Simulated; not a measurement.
**YbSi (CsCl type): response to moved atoms and strain**

How does YbSi (CsCl type) push back when it is distorted? Each run changes the relaxed cell in one way. This structure was made by substitution into a known type, so it needn't be the compound's stable form.

Program: an electronic-structure code. Level of theory: DFT PBEsol, scalar-relativistic, plane waves, PAW. These are calculated values, not measurements.

### 1 Starting point

Symmetry: Pm-3m, No. 221, cubic system. The conventional cell has a = 3.416 Å, b = 3.416 Å, c = 3.416 Å, α = 90.00°, β = 90.00°, γ = 90.00°. Around Yb (site symmetry m-3m) lie 8 Si at 2.96 Å. Si (site symmetry m-3m) has 8 Yb at 2.96 Å as nearest neighbours.

Structure file:

```xyz
2
Lattice="3.4165 0.0000 0.0000 0.0000 3.4165 0.0000 0.0000 0.0000 3.4165" Properties=species:S:1:pos:R:3 pbc="T T T"
Yb    0.0000    0.0000    0.0000
Si    1.7082    1.7082    1.7082
```

An earlier run at PBEsol left this cell at 19.939 Å³/atom and 0.01 GPa (8×8×8 mesh).

The changes: atom 2 (Si) moved 0.08 Å along x; strain e5 = -0.01, atoms carried along.

### 2 Atom 2 (Si) moved 0.08 Å along x

Contents of input.yaml:

```yaml
crystal:
  lattice:
    - [3.416456582, 0.0, 0.0]
    - [0.0, 3.416456582, 0.0]
    - [0.0, 0.0, 3.416456582]
  atoms:
    - { symbol: Yb, position: [0.0, 0.0, 0.0] }
    - { symbol: Si, position: [0.523416074, 0.5, 0.5] }
basis:
  ecutwfc: 420
  ecutrho_ratio: 4
kpoints:
  mp_grid: { grid: [8, 8, 8] }
hamiltonian:
  xc: pbesol
scf:
  occupations: { method: gaussian, width: 0.05 }
output:
  forces: true
  stress: true
  eigenvalues: true
```

Log (excerpt; [...] marks lines left out):

```text
Warning: RAYON_NUM_THREADS=4 ignored (pool sized by the plan → 4); use --threads N
[...]
Pseudopotentials: kind: paw
Pseudopotential: Yb, paw, valence charge 24, recommended cutoff 420 eV (normal), Yb.paw
Pseudopotential: Si, paw, valence charge 4, recommended cutoff 420 eV (normal), Si.paw
Functional definition: PBEsol
[...]
Crystal: 2 atoms, lattice volume = 39.877 Å³
Basis set: ecut = 420 eV, 751 PW (Γ), exchange–correlation on 48×48×48 points (8 copies of the dense FFT grid, shifted against one another)
Bands: 18, of which v1, the nominal top of the filled ones, is band 14 counted from 1 (13 counted from 0)
Symmetry: 8 space group operations
Space group: P4mm (ITA 99), of the structure as read, at distance tolerance 3.4e-5 Å
k-points: 75 of 512 (time reversal used)
[...]
SCF iter   1: F=—  HF=-14298.942992 eV  |F-HF|=—  |Δ(HF+E_count)|=         —  Δρ=6.26e-3  dr2=2.47e-2  ethr=1.77e-3  ⟨swp⟩=5.7  Hψ=7237  notcnv=0
[...]
SCF iter   7: F=-14298.936528 eV  HF=-14298.936528 eV  |F-HF|=1.44e-8  |Δ(HF+E_count)|=   6.84e-7  Δρ=7.49e-6  dr2=1.91e-8  ethr=3.57e-10  ⟨swp⟩=6.8  Hψ=8929  notcnv=0
[...]
SCF converged after 7 iterations
Free energy (F): -14298.936528 eV
[...]
E sigma→0 (E₀):  -14298.935423 eV
Entropy (-TS):   -0.002211 eV (-1.105 meV/atom)
Fermi energy:    13.394921 eV
[...]
--- Forces (eV/Å), atoms counted from 1 ---
  atom   1  Yb     0.31262655    -0.00000000     0.00000000
  atom   2  Si    -0.31267603    -0.00000000     0.00000000
[...]
--- Stress (GPa, compression-positive) ---
       -0.078317       0.000000       0.000000
        0.000000       0.229782       0.000000
        0.000000       0.000000       0.229782
  P = ⅓ Tr σ = 0.1271 GPa (1.271 kbar)
--- Band table (eV; the first three rows and the last of 75) ---
  k-point 0: bands = ["-37.9587", "-10.1164", "-10.1164", "-10.1153", "3.3367", "12.7156", "12.7191", "12.7191", "12.8029", "12.8043", "12.8043", "12.8130", "13.1861", "13.2081", "15.5546", "15.5546", "15.6112", "19.2203"]
[...]
```

Wall time 2.9 s (4 threads of an Arm CPU, shared host); peak memory 0.38 GiB.

In short: volume 19.939 Å³/atom, pressure 0.13 GPa, metallic.

Forces on the atoms, as numbers:

| atom | x (eV/Å) | y (eV/Å) | z (eV/Å) |
| --- | --- | --- | --- |
| Yb1 | 0.313 | 0.000 | 0.000 |
| Si2 | -0.313 | 0.000 | 0.000 |

### 3 Strain e5 = -0.01, atoms carried along

Contents of input.yaml:

```yaml
crystal:
  lattice:
    - [3.416456582, 0.0, -0.0170822829]
    - [0.0, 3.416456582, 0.0]
    - [-0.0170822829, 0.0, 3.416456582]
  atoms:
    - { symbol: Yb, position: [0.0, 0.0, 0.0] }
    - { symbol: Si, position: [0.5, 0.5, 0.5] }
basis:
  ecutwfc: 420
  ecutrho_ratio: 4
kpoints:
  mp_grid: { grid: [8, 8, 8] }
hamiltonian:
  xc: pbesol
scf:
  occupations: { method: gaussian, width: 0.05 }
output:
  forces: true
  stress: true
  eigenvalues: true
```

Log (excerpt; [...] marks lines left out):

```text
Warning: RAYON_NUM_THREADS=4 ignored (pool sized by the plan → 4); use --threads N
[...]
[... 4 set-up lines as earlier in the session ...]
[...]
Crystal: 2 atoms, lattice volume = 39.876 Å³
Basis set: ecut = 420 eV, 751 PW (Γ), exchange–correlation on 48×48×48 points (8 copies of the dense FFT grid, shifted against one another)
Bands: 18, of which v1, the nominal top of the filled ones, is band 14 counted from 1 (13 counted from 0)
[... 1 set-up line as earlier in the session ...]
Space group: Cmmm (ITA 65), of the structure as read, at distance tolerance 3.4e-5 Å
k-points: 105 of 512
[...]
SCF iter   1: F=—  HF=-14298.954999 eV  |F-HF|=—  |Δ(HF+E_count)|=         —  Δρ=6.38e-3  dr2=2.54e-2  ethr=1.77e-3  ⟨swp⟩=5.8  Hψ=10068  notcnv=0
[...]
SCF iter   7: F=-14298.948467 eV  HF=-14298.948467 eV  |F-HF|=1.02e-8  |Δ(HF+E_count)|=   7.70e-8  Δρ=4.78e-6  dr2=5.52e-9  ethr=3.57e-10  ⟨swp⟩=4.1  Hψ=9300  notcnv=0
[...]
SCF converged after 7 iterations
Free energy (F): -14298.948467 eV
[...]
E sigma→0 (E₀):  -14298.947417 eV
Entropy (-TS):   -0.002100 eV (-1.050 meV/atom)
Fermi energy:    13.397135 eV
[...]
--- Forces (eV/Å), atoms counted from 1 ---
  atom   1  Yb    -0.00000000     0.00000000    -0.00000000
  atom   2  Si    -0.00000000     0.00000000    -0.00000000
[...]
--- Stress (GPa, compression-positive) ---
        0.027076       0.000000       0.504915
        0.000000      -0.000810       0.000000
        0.504915       0.000000       0.027076
  P = ⅓ Tr σ = 0.0178 GPa (0.178 kbar)
--- Band table (eV; the first three rows and the last of 105) ---
  k-point 0: bands = ["-37.9563", "-10.1172", "-10.1134", "-10.1096", "3.3370", "12.7237", "12.7243", "12.7248", "12.8081", "12.8093", "12.8111", "12.8179", "13.2130", "13.2140", "15.5566", "15.5618", "15.5680", "19.1861"]
[...]
```

It took 2.6 s on 4 threads of an Arm CPU, shared host; peak memory 0.37 GiB.

Read off: volume 19.938 Å³/atom, pressure 0.02 GPa, no gap.

### 4 The distortions side by side

| change | change of free energy (meV/atom) | largest force (eV/Å) | largest change of stress (GPa) |
| --- | --- | --- | --- |
| atom 2 (Si) moved 0.08 Å along x | 6.28 | 0.313 | 0.22 |
| strain e5 = -0.01, atoms carried along | 0.31 | 0.000 | 0.50 |

Moving atom 2 by 0.08 Å meets a restoring force of 0.313 eV/Å along the move, a force constant of about 3.9 eV/Å². The strain e5 = -0.01 changes that stress component by +0.50 GPa (compression positive), a ratio of 50 GPa; that is a secant over a finite strain with the atoms carried along, not the elastic constant. No change lowers the energy by more than 0.5 meV/atom; other distortions weren't tried. Spin polarisation wasn't allowed in this run. No U acts on the 4f shell, so its levels can lie too near the Fermi level. Spin–orbit coupling is left out, though the cell holds Yb; it splits the 4f levels.
